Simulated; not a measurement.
# Ta2Sn: one candidate structure

Aim: relax Ta2Sn from this start, cubic Laves (C15) type (Fd-3m, No. 227), and see where it ends.

Computed with an electronic-structure code (DFT PBE, scalar-relativistic, plane waves, PAW, unless a step's input says otherwise).

### Step 1. Starting point

It takes space group Fd-3m (No. 227, cubic). The conventional cell has a = 7.812 Å, b = 7.812 Å, c = 7.812 Å, α = 90.00°, β = 90.00°, γ = 90.00°. Ta (site symmetry -3m) is surrounded by 6 Ta at 2.76 Å. Sn (site symmetry -43m) has 12 Ta at 3.24 Å and 4 Sn at 3.38 Å as nearest neighbours.

Structure file:

```
Ta Sn
1.0
     0.00000    3.90597    3.90597
     3.90597    0.00000    3.90597
     3.90597    3.90597    0.00000
Ta Sn
4 2
Direct
  0.62500 0.62500 0.62500
  0.12500 0.62500 0.62500
  0.62500 0.62500 0.12500
  0.62500 0.12500 0.62500
  0.00000 0.00000 0.00000
  0.25000 0.25000 0.25000
```

### Step 2. A first look at the start

input.yaml

```yaml
crystal:
  lattice:
    - [0.0, 3.9059671022, 3.9059671022]
    - [3.9059671022, 0.0, 3.9059671022]
    - [3.9059671022, 3.9059671022, 0.0]
  atoms:
    - { symbol: Ta, position: [0.625, 0.625, 0.625] }
    - { symbol: Ta, position: [0.125, 0.625, 0.625] }
    - { symbol: Ta, position: [0.625, 0.625, 0.125] }
    - { symbol: Ta, position: [0.625, 0.125, 0.625] }
    - { symbol: Sn, position: [0.0, 0.0, 0.0] }
    - { symbol: Sn, position: [0.25, 0.25, 0.25] }
basis:
  ecutwfc: 420
kpoints:
  mp_grid: { grid: [4, 4, 4] }
hamiltonian:
  xc: pbe
scf:
  occupations: { method: gaussian, width: 0.1 }
  lower_state_search: "off"
output:
  forces: true
  stress: true
  eigenvalues: true
```

On the command line:

```console
$ dft run input.yaml --threads 1 --pin off --max-ram 2560MiB --backend cpu --events-out ev --progress --plain --runs-dir out
```

Standard output, cut to the lines that bear on the results:

```text
[...]
SCF converged after 6 iterations
Free energy (F): -51775.191295 eV
[...]
E sigma→0 (E₀):  -51775.165540 eV
Entropy (-TS):   -0.051510 eV (-8.585 meV/atom)
Fermi energy:    16.814440 eV
[...]
--- Forces (eV/Å), atoms counted from 1 ---
  atom   1  Ta     0.00000000    -0.00000000     0.00000000
  atom   2  Ta     0.00000000    -0.00000000    -0.00000000
  atom   3  Ta     0.00000000    -0.00000000    -0.00000000
  atom   4  Ta     0.00000000     0.00000000    -0.00000000
  atom   5  Sn    -0.00000000     0.00000000    -0.00000000
  atom   6  Sn    -0.00000000    -0.00000000    -0.00000000
[...]
--- Stress (GPa, compression-positive) ---
        5.902487       0.000000       0.000000
        0.000000       5.902487       0.000000
       -0.000000       0.000000       5.902487
  P = ⅓ Tr σ = 5.9025 GPa (59.025 kbar)
--- Band table (eV; the first three rows and the last of 8) ---
[...]
```

It took 2.5 s on 1 thread of Intel Xeon Platinum 8488C (Sapphire Rapids), shared host; peak memory 0.42 GiB.

Read-out: pressure 5.9 GPa, largest force 0.00 eV/Å, gap on this mesh none (metal). Stress or forces are large, so a loose relaxation on a coarse mesh comes first.

### Step 3. Rough relaxation on the coarse mesh

Changes to input.yaml since step 2:

```diff
@@ -25 +25,6 @@
   eigenvalues: true
+relax:
+  adjacent_minimum: "off"
+  f_tol: 0.04
+  max_steps: 70
+  cell: { stress_tol: 0.4 }
```

On the command line:

```console
$ dft run input.yaml --threads 1 --pin off --max-ram 2560MiB --backend cpu --events-out ev --progress --plain --runs-dir out
```

Standard output:

```text
Warning: RAYON_NUM_THREADS=1 ignored (pool sized by the plan → 1); use --threads N
Engine: dft, x86_64-unknown-linux-gnu
Pseudopotentials: kind: paw
Pseudopotential: Ta, paw, valence charge 13, recommended cutoff 420 eV (normal), Ta.paw
Pseudopotential: Sn, paw, valence charge 14, recommended cutoff 420 eV (normal), Sn.paw
Functional definition: PBE
  parameter kappa = 0.804
  parameter beta = 0.06672455060314922
  exchange = pbe_x(kappa = kappa, mu = beta*pi^2/3)
  correlation = pbe_c(beta = beta)
Crystal: 6 atoms, lattice volume = 119.183 Å³
Basis set: ecut = 420 eV, 2277 PW (Γ), exchange–correlation on 80×80×80 points (8 copies of the dense FFT grid, shifted against one another)
Bands: 48, of which v1, the nominal top of the filled ones, is band 40 counted from 1 (39 counted from 0)
Symmetry: 48 space group operations
Space group: Fd-3m (ITA 227), of the structure as read, at distance tolerance 4.9e-5 Å
k-points: 8 of 64
Non-local potential: Ta, projectors of the file, l = 0: 3, l = 1: 2, l = 2: 2, l = 3: 1
Non-local potential: Sn, projectors of the file, l = 0: 2, l = 1: 2, l = 2: 2, l = 3: 2
PAW form: soft (Blöchl's): semilocal exchange-correlation on the pseudo side does not see the compensation charge
PAW one-centre angular grid: Ta, 590 points (default); XC on 64 Gauss nodes
PAW one-centre angular grid: Sn, 590 points (default); XC on 64 Gauss nodes
Initial density: superposition of atomic densities (neutral atoms: chi_scale 0, normalization atom), corrected by the library's trained network
Initial wavefunctions: pseudopotential atomic-orbital guess
Functional: x = pbe(κ = 0.804, μ = 0.2195149727645171), c = pbe(β = 0.06672455060314922)
SCF iter   1: F=—  HF=-51775.219640 eV  |F-HF|=—  |Δ(HF+E_count)|=         —  Δρ=6.15e-3  dr2=1.05e-1  ethr=1.77e-3  ⟨swp⟩=5.9  Hψ=1528  notcnv=0
preconditioner: auto → Kerker (q_TF=auto, 2.553 Å⁻¹)  [metal: Δε(μ)=0.037 eV  Ē_g=12.478 eV  σ=0.100 eV  W_gap=0.20  n_scr=26 (ndim 8)  ℏωp=23.6 eV  f_vac=0.000  D(μ)=10.77/eV (n_scr^D=136)]
SCF iter   2: F=—  HF=-51775.201758 eV  |F-HF|=—  |Δ(HF+E_count)|=   1.79e-2  Δρ=3.63e-3  dr2=4.00e-2  ethr=1.32e-4  ⟨swp⟩=1.0  Hψ=448  notcnv=0
SCF iter   3: F=—  HF=-51775.191307 eV  |F-HF|=—  |Δ(HF+E_count)|=   1.05e-2  Δρ=5.24e-4  dr2=2.38e-4  ethr=5.00e-5  ⟨swp⟩=2.0  Hψ=468  notcnv=0
SCF iter   4: F=—  HF=-51775.191297 eV  |F-HF|=—  |Δ(HF+E_count)|=   1.02e-5  Δρ=1.04e-4  dr2=1.81e-5  ethr=2.97e-7  ⟨swp⟩=2.1  Hψ=682  notcnv=0
SCF iter   5: F=—  HF=-51775.191295 eV  |F-HF|=—  |Δ(HF+E_count)|=   1.51e-6  Δρ=2.91e-5  dr2=1.02e-6  ethr=2.27e-8  ⟨swp⟩=2.0  Hψ=550  notcnv=0
SCF iter   6: F=-51775.191295 eV  HF=-51775.191295 eV  |F-HF|=5.32e-8  |Δ(HF+E_count)|=   6.73e-8  Δρ=7.59e-6  dr2=9.07e-8  ethr=1.25e-10  ⟨swp⟩=12.0  Hψ=1697  notcnv=0
SCF 1 converged in 6 iterations: F = -51775.191295 eV  dr2 = 9.07e-8
relax step   1: F+E_penalty+E_count = -51775.19129510 eV  Δ(F+E_penalty+E_count) = +0.000e0 eV  max|allowed force component| = 3.392e-17 eV/Å  Δτ_max = 0.0000 Å  P = +5.902 GPa  Ω = 119.183 Å³  (6 SCF iters, dr2 threshold 1.00e-7 eV, accepted)
Crystal: 6 atoms, lattice volume = 132.824 Å³
Basis set: ecut = 420 eV, 2637 PW (Γ), exchange–correlation on 80×80×80 points (8 copies of the dense FFT grid, shifted against one another)
Initial density: handed on by an earlier stage of this run
Initial wavefunctions: those handed on with the density
iter 1 solved again at ethr=9.02e-4 eV; its pass at ethr=3.10e-3 eV (dr2=7.21e-1 eV) is discarded
SCF iter   1: F=—  HF=-51775.192447 eV  |F-HF|=—  |Δ(HF+E_count)|=         —  Δρ=1.13e-2  dr2=7.22e-1  ethr=9.02e-4  ⟨swp⟩=1.0  Hψ=2098  notcnv=0
preconditioner: auto → Kerker (q_TF=auto, 2.507 Å⁻¹)  [metal: Δε(μ)=0.036 eV  Ē_g=12.442 eV  σ=0.100 eV  W_gap=0.20  n_scr=26 (ndim 8)  ℏωp=22.3 eV  f_vac=0.000  D(μ)=10.78/eV (n_scr^D=136)]
SCF iter   2: F=—  HF=-51775.088878 eV  |F-HF|=—  |Δ(HF+E_count)|=   1.04e-1  Δρ=6.68e-3  dr2=2.59e-1  ethr=9.02e-4  ⟨swp⟩=1.5  Hψ=390  notcnv=0
SCF iter   3: F=—  HF=-51775.030468 eV  |F-HF|=—  |Δ(HF+E_count)|=   5.84e-2  Δρ=9.11e-4  dr2=1.98e-3  ethr=3.23e-4  ⟨swp⟩=2.2  Hψ=544  notcnv=0  defer=6
SCF iter   4: F=—  HF=-51775.030284 eV  |F-HF|=—  |Δ(HF+E_count)|=   1.84e-4  Δρ=2.74e-4  dr2=9.61e-5  ethr=2.48e-6  ⟨swp⟩=2.9  Hψ=748  notcnv=0  defer=7
SCF iter   5: F=—  HF=-51775.030268 eV  |F-HF|=—  |Δ(HF+E_count)|=   1.66e-5  Δρ=7.78e-5  dr2=8.93e-6  ethr=1.20e-7  ⟨swp⟩=2.4  Hψ=665  notcnv=0  defer=7
SCF iter   6: F=-51775.030268 eV  HF=-51775.030268 eV  |F-HF|=5.26e-8  |Δ(HF+E_count)|=   3.48e-7  Δρ=1.53e-5  dr2=3.09e-7  ethr=7.50e-10  ⟨swp⟩=10.0  Hψ=1810  notcnv=0
SCF 2 converged in 6 iterations: F = -51775.030268 eV  dr2 = 3.09e-7
relax step   2: F+E_penalty+E_count = -51775.03026784 eV  Δ(F+E_penalty+E_count) = +1.610e-1 eV  max|allowed force component| = 9.714e-17 eV/Å  Δτ_max = 0.0000 Å  P = -8.224 GPa  Ω = 132.824 Å³  energy of the carried Pulay correction = -4.714e-3 eV  (6 SCF iters, dr2 threshold 6.00e-7 eV, rejected (line search))
Crystal: 6 atoms, lattice volume = 124.526 Å³
Basis set: ecut = 420 eV, 2421 PW (Γ), exchange–correlation on 80×80×80 points (8 copies of the dense FFT grid, shifted against one another)
iter 1 solved again at ethr=2.43e-4 eV; its pass at ethr=3.10e-3 eV (dr2=1.94e-1 eV) is discarded
SCF iter   1: F=—  HF=-51775.319766 eV  |F-HF|=—  |Δ(HF+E_count)|=         —  Δρ=6.13e-3  dr2=1.93e-1  ethr=2.43e-4  ⟨swp⟩=1.1  Hψ=1794  notcnv=0
preconditioner: auto → Kerker (q_TF=auto, 2.534 Å⁻¹)  [metal: Δε(μ)=0.061 eV  Ē_g=12.218 eV  σ=0.100 eV  W_gap=0.32  n_scr=26 (ndim 8)  ℏωp=23.1 eV  f_vac=0.000  D(μ)=10.24/eV (n_scr^D=112)]
SCF iter   2: F=—  HF=-51775.291136 eV  |F-HF|=—  |Δ(HF+E_count)|=   2.86e-2  Δρ=3.80e-3  dr2=7.46e-2  ethr=2.42e-4  ⟨swp⟩=1.0  Hψ=384  notcnv=0
SCF iter   3: F=—  HF=-51775.273552 eV  |F-HF|=—  |Δ(HF+E_count)|=   1.76e-2  Δρ=5.30e-4  dr2=3.98e-4  ethr=9.33e-5  ⟨swp⟩=2.0  Hψ=484  notcnv=0
SCF iter   4: F=—  HF=-51775.273563 eV  |F-HF|=—  |Δ(HF+E_count)|=   1.10e-5  Δρ=1.60e-4  dr2=3.13e-5  ethr=4.98e-7  ⟨swp⟩=2.0  Hψ=638  notcnv=0  defer=1
SCF iter   5: F=—  HF=-51775.273557 eV  |F-HF|=—  |Δ(HF+E_count)|=   5.96e-6  Δρ=4.12e-5  dr2=2.91e-6  ethr=3.91e-8  ⟨swp⟩=2.8  Hψ=686  notcnv=0  defer=1
SCF iter   6: F=—  HF=-51775.273559 eV  |F-HF|=—  |Δ(HF+E_count)|=   2.18e-6  Δρ=8.17e-6  dr2=1.13e-7  ethr=3.64e-9  ⟨swp⟩=2.0  Hψ=473  notcnv=0  defer=1
SCF iter   7: F=-51775.273559 eV  HF=-51775.273559 eV  |F-HF|=6.62e-10  |Δ(HF+E_count)|=   1.48e-8  Δρ=1.46e-6  dr2=1.94e-9  ethr=4.80e-12  ⟨swp⟩=8.2  Hψ=1867  notcnv=0
SCF 3 converged in 7 iterations: F = -51775.273559 eV  dr2 = 1.94e-9
relax step   3: F+E_penalty+E_count = -51775.27355910 eV  Δ(F+E_penalty+E_count) = -8.226e-2 eV  max|allowed force component| = 8.018e-17 eV/Å  Δτ_max = 0.0000 Å  P = -0.613 GPa  Ω = 124.526 Å³  energy of the carried Pulay correction = -1.909e-3 eV  (7 SCF iters, accepted)
Crystal: 6 atoms, lattice volume = 124.003 Å³
iter 1 solved again at ethr=1.02e-6 eV; its pass at ethr=3.10e-3 eV (dr2=8.13e-4 eV) is discarded
SCF iter   1: F=—  HF=-51775.275023 eV  |F-HF|=—  |Δ(HF+E_count)|=         —  Δρ=4.19e-4  dr2=9.03e-4  ethr=1.02e-6  ⟨swp⟩=2.0  Hψ=1657  notcnv=0
preconditioner: auto → Kerker (q_TF=auto, 2.536 Å⁻¹)  [metal: Δε(μ)=0.063 eV  Ē_g=12.373 eV  σ=0.100 eV  W_gap=0.33  n_scr=26 (ndim 8)  ℏωp=23.1 eV  f_vac=0.000  D(μ)=10.14/eV (n_scr^D=112)]
SCF iter   2: F=—  HF=-51775.274891 eV  |F-HF|=—  |Δ(HF+E_count)|=   1.32e-4  Δρ=2.53e-4  dr2=3.32e-4  ethr=1.02e-6  ⟨swp⟩=1.1  Hψ=387  notcnv=0
SCF iter   3: F=—  HF=-51775.274808 eV  |F-HF|=—  |Δ(HF+E_count)|=   8.28e-5  Δρ=3.91e-5  dr2=3.87e-6  ethr=4.15e-7  ⟨swp⟩=2.0  Hψ=479  notcnv=0
iter 4 did not close the SCF: its close was put off for the readings that it lacked (scf_convergence_deferred on its scf_iter line)
SCF iter   4: F=-51775.274808 eV  HF=-51775.274808 eV  |F-HF|=6.65e-8  |Δ(HF+E_count)|=   7.54e-7  Δρ=1.17e-5  dr2=1.61e-7  ethr=4.84e-9  ⟨swp⟩=2.0  Hψ=579  notcnv=0
iter 5 did not close the SCF: its close was put off for the readings that it lacked (scf_convergence_deferred on its scf_iter line)
SCF iter   5: F=-51775.274808 eV  HF=-51775.274808 eV  |F-HF|=9.17e-10  |Δ(HF+E_count)|=   4.59e-8  Δρ=2.94e-6  dr2=1.09e-8  ethr=2.02e-10  ⟨swp⟩=3.0  Hψ=728  notcnv=0
SCF iter   6: F=-51775.274808 eV  HF=-51775.274808 eV  |F-HF|=7.28e-12  |Δ(HF+E_count)|=  1.75e-10  Δρ=5.54e-7  dr2=3.46e-10  ethr=1.36e-11  ⟨swp⟩=1.1  Hψ=1014  notcnv=0
SCF 4 converged in 6 iterations: F = -51775.274808 eV  dr2 = 3.46e-10
relax step   4: F+E_penalty+E_count = -51775.27480762 eV  Δ(F+E_penalty+E_count) = -1.249e-3 eV  max|allowed force component| = 1.280e-16 eV/Å  Δτ_max = 0.0000 Å  P = -0.037 GPa  Ω = 124.003 Å³  energy of the carried Pulay correction = -1.726e-3 eV  (6 SCF iters, dr2 threshold 6.00e-7 eV, accepted)
Initial wavefunctions: pseudopotential atomic-orbital guess (no wavefunctions were taken with the density)
iter 1 solved again at ethr=4.90e-8 eV; its pass at ethr=3.10e-3 eV (dr2=3.92e-5 eV) is discarded
SCF iter   1: F=—  HF=-51775.276391 eV  |F-HF|=—  |Δ(HF+E_count)|=         —  Δρ=3.27e-4  dr2=3.37e-6  ethr=4.90e-8  ⟨swp⟩=4.5  Hψ=2577  notcnv=0
preconditioner: auto → Kerker (q_TF=auto, 2.536 Å⁻¹)  [metal: Δε(μ)=0.062 eV  Ē_g=12.383 eV  σ=0.100 eV  W_gap=0.33  n_scr=26 (ndim 8)  ℏωp=23.1 eV  f_vac=0.000  D(μ)=10.13/eV (n_scr^D=112)]
SCF iter   2: F=—  HF=-51775.276642 eV  |F-HF|=—  |Δ(HF+E_count)|=   2.50e-4  Δρ=1.66e-4  dr2=8.84e-7  ethr=4.22e-9  ⟨swp⟩=1.1  Hψ=385  notcnv=0
iter 3 did not close the SCF: its close was put off for the readings that it lacked (scf_convergence_deferred on its scf_iter line)
SCF iter   3: F=-51775.276728 eV  HF=-51775.276728 eV  |F-HF|=6.62e-8  |Δ(HF+E_count)|=   8.60e-5  Δρ=5.18e-6  dr2=1.99e-9  ethr=1.10e-9  ⟨swp⟩=1.0  Hψ=384  notcnv=0
iter 4 did not close the SCF: its close was put off for the readings that it lacked (scf_convergence_deferred on its scf_iter line)
SCF iter   4: F=-51775.276728 eV  HF=-51775.276728 eV  |F-HF|=1.22e-9  |Δ(HF+E_count)|=   6.52e-8  Δρ=9.77e-7  dr2=3.10e-10  ethr=2.48e-12  ⟨swp⟩=2.1  Hψ=695  notcnv=0
iter 5 did not close the SCF: its close was put off for the readings that it lacked (scf_convergence_deferred on its scf_iter line)
SCF iter   5: F=-51775.276728 eV  HF=-51775.276728 eV  |F-HF|=1.46e-11  |Δ(HF+E_count)|=   1.27e-9  Δρ=1.05e-7  dr2=1.14e-11  ethr=1.00e-12  ⟨swp⟩=1.0  Hψ=384  notcnv=0
SCF iter   6: F=-51775.276728 eV  HF=-51775.276728 eV  |F-HF|=2.18e-11  |Δ(HF+E_count)|=  2.18e-11  Δρ=3.13e-8  dr2=1.57e-12  ethr=1.00e-12  ⟨swp⟩=2.1  Hψ=897  notcnv=0
SCF 5 converged in 6 iterations: F = -51775.276728 eV  dr2 = 1.57e-12
relax step   5: F+E_penalty+E_count = -51775.27672770 eV  Δ(F+E_penalty+E_count) = -1.920e-3 eV  max|allowed force component| = 8.018e-17 eV/Å  Δτ_max = 0.0000 Å  P = -0.028 GPa  Ω = 124.003 Å³  stress off target by 2.82e-2 GPa  SCF on the basis re-selected at this cell (its energy is not comparable with the rows above)  (6 SCF iters)
basis re-selected at this cell: Δ(F+E_penalty+E_count) = -1.920e-3 eV, ΔP = +0.009 GPa vs the last step (what re-selecting the basis moved, of the pressure what is left beyond the Pulay correction that the steps carried, after the strain that the cell walked since its last selection, with what the two solves' SCF thresholds leave and, on support functions, any second-order correction that the steps lacked; it is no measure of the basis error at this ecutwfc). This SCF's stress stands 2.82e-2 GPa from its target on what of the cell is left free (relax.cell.stress_tol is 4.00e-1 GPa) and its largest allowed force component is 8.02e-17 eV/Å (relax.f_tol is 4.00e-2 eV/Å): within both
SCF converged after 6 iterations
Free energy (F): -51775.276728 eV
Harris-Foulkes:  -51775.276728 eV  (|F-HF|=2.18e-11)
Internal energy: -51775.226057 eV  (E = F + TS)
E sigma→0 (E₀):  -51775.251392 eV
Entropy (-TS):   -0.050671 eV (-8.445 meV/atom)
Fermi energy:    16.042128 eV
--- Per-component energies (eV) ---
  E_band       = -595.228095
  E_kinetic    = 1838.472505
  E_local      = -3919.719941  (includes V_loc(G=0)·N_el)
  E_nonlocal   = -2.587756
  E_hartree    = 1833.378660
  E_xc         = -1636.152308
  E_vxc        = -1005.349959  (∫ρ·V_xc dr)
  E_paw        = -41865.901481  (= ΣΔE_a)
  E_vpaw       = -1172.800860  (= ΣTr[D̂ρ^β])
  E_aug_tail   = 0.000594  (compensation charges beyond the density's cutoff)
  E_ewald      = -8022.716329
  E_smearing   = -0.050671  (= −TS)
  E_closure    = 0.000000  (closes the sum)
  Σ components = -51775.276728   (vs F -51775.276728, Δ=0.00e0)
--- Forces (eV/Å), atoms counted from 1 ---
  atom   1  Ta    -0.00000000     0.00000000    -0.00000000
  atom   2  Ta     0.00000000     0.00000000    -0.00000000
  atom   3  Ta    -0.00000000     0.00000000     0.00000000
  atom   4  Ta    -0.00000000     0.00000000     0.00000000
  atom   5  Sn     0.00000000     0.00000000     0.00000000
  atom   6  Sn    -0.00000000    -0.00000000    -0.00000000
  max |Σ_I F_I| component: 1.85e-17 eV/Å
--- Stress (GPa, compression-positive) ---
       -0.028189       0.000000       0.000000
        0.000000      -0.028189      -0.000000
        0.000000      -0.000000      -0.028189
  P = ⅓ Tr σ = -0.0282 GPa (-0.282 kbar)
--- Band table (eV; the first three rows and the last of 8) ---
  k-point 0: bands = ["-51.6783", "-51.5467", "-51.5467", "-51.5467", "-18.9911", "-18.5724", "-18.5724", "-18.5724", "-18.4320", "-18.4320", "-17.9027", "-17.9027", "-17.9027", "-17.4659", "-17.4659", "-17.4659", "-5.3640", "-5.3640", "-5.3640", "-5.3561", "-5.3561", "-5.3047", "-5.3047", "-5.2924", "-5.2924", "-5.2924", "5.7496", "10.4671", "11.1506", "11.7683", "11.7683", "11.7683", "12.6899", "12.6899", "12.6899", "14.4657", "14.4657", "15.1643", "15.1643", "15.1643", "17.7276", "18.9729", "18.9729", "18.9729", "18.9880", "18.9880", "18.9880", "19.2096"]
  k-point 1: bands = ["-51.6646", "-51.5606", "-51.5467", "-51.5467", "-18.8732", "-18.5263", "-18.5263", "-18.5187", "-18.3877", "-18.3877", "-17.9803", "-17.9803", "-17.9027", "-17.6687", "-17.4885", "-17.4885", "-5.3689", "-5.3689", "-5.3599", "-5.3501", "-5.3501", "-5.3110", "-5.3110", "-5.2981", "-5.2885", "-5.2885", "6.2622", "9.5387", "10.7394", "12.1293", "12.1293", "12.3854", "12.9084", "12.9084", "13.8206", "14.3862", "14.3862", "14.7706", "15.4029", "15.4029", "17.1508", "17.1508", "17.6435", "18.3284", "18.8291", "18.9154", "18.9154", "19.1303"]
  k-point 2: bands = ["-51.6456", "-51.5798", "-51.5466", "-51.5466", "-18.7719", "-18.5011", "-18.5011", "-18.3094", "-18.2298", "-18.2298", "-18.1540", "-18.1540", "-18.0104", "-17.9026", "-17.5077", "-17.5077", "-5.3690", "-5.3690", "-5.3594", "-5.3494", "-5.3494", "-5.3147", "-5.3147", "-5.3001", "-5.2866", "-5.2866", "7.2747", "8.2160", "10.5204", "12.6822", "12.6822", "12.8283", "13.1071", "13.1071", "14.1359", "14.1359", "15.0474", "15.1723", "15.8831", "15.8831", "16.1208", "16.1208", "16.8384", "17.6487", "18.4644", "18.6837", "18.6862", "18.6862"]
  k-point 7: bands = ["-51.6128", "-51.6128", "-51.5466", "-51.5466", "-18.5019", "-18.5019", "-18.4347", "-18.4347", "-18.2117", "-18.2117", "-18.1795", "-18.1795", "-17.9934", "-17.9934", "-17.5852", "-17.5852", "-5.3783", "-5.3783", "-5.3387", "-5.3387", "-5.3329", "-5.3329", "-5.3222", "-5.3222", "-5.2786", "-5.2786", "8.0694", "8.0694", "10.7159", "10.7159", "13.2916", "13.2916", "13.6152", "13.6152", "14.4101", "14.4101", "14.5714", "14.5714", "15.6287", "15.6287", "16.4705", "16.4705", "17.3518", "17.3518", "17.4642", "17.4642", "18.3588", "18.3588"]
--- Relaxed structure (4 steps of the walk, 3 accepted, 1 SCFs on fresh bases) ---
  F+E_penalty+E_count = -51775.27672770 eV   max|allowed force component| = 8.018e-17 eV/Å   (the final SCF, on the basis selected at the relaxed cell)
  cell:  # Å, volume = 124.0033 Å³
    - [4.458450528783642e-34, 3.957926580241301, 3.957926580241301]
    - [3.957926580241301, 2.324763490008613e-34, 3.957926580241301]
    - [3.957926580241301, 3.957926580241301, 2.1973791891862235e-34]
  atoms:
    - { symbol: Ta, position: [0.625, 0.625, 0.625] }
    - { symbol: Ta, position: [0.1250000000000001, 0.625, 0.625] }
    - { symbol: Ta, position: [0.625, 0.625, 0.1250000000000001] }
    - { symbol: Ta, position: [0.625, 0.1250000000000001, 0.625] }
    - { symbol: Sn, position: [-9.100143055764822e-35, 7.257536630692563e-35, 3.7841914182741254e-35] }
    - { symbol: Sn, position: [0.25, 0.25, 0.25] }
```

Wall time 13 s (1 thread of Intel Xeon Platinum 8488C (Sapphire Rapids), shared host); peak memory 0.45 GiB.

The steps of the relaxation:

```
step  E - E(step 1) (eV/cell)  largest force component (eV/Å)  pressure (GPa)  volume (Å³)
   1                   0.0000                          0.0000            5.90       119.18
   2                   0.1610                          0.0000           -8.22       132.82
   3                  -0.0823                          0.0000           -0.61       124.53
   4                  -0.0835                          0.0000           -0.04       124.00
   5                  -0.0854                          0.0000           -0.03       124.00
```

Step 1 is the start. Step 5 repeats the geometry before it on a plane-wave basis chosen anew for that cell, so its energy need not be comparable with the rows above. Step 2 was tried and not accepted.

Lengths and angles in the start's conventional setting:

|  | before | after | change |
| --- | --- | --- | --- |
| a (Å) | 7.812 | 7.916 | +1.3 % |
| b (Å) | 7.812 | 7.916 | +1.3 % |
| c (Å) | 7.812 | 7.916 | +1.3 % |
| volume (Å³/atom) | 19.86 | 20.67 | +4.0 % |
| shortest distance (Å) | 2.762 | 2.799 | +1.3 % |
| space group (0.01 Å) | Fd-3m | Fd-3m | same |

Forces and stress were held to the start's 48 operations: a distortion of lower symmetry was not tested.

[end of part 1 of 3]
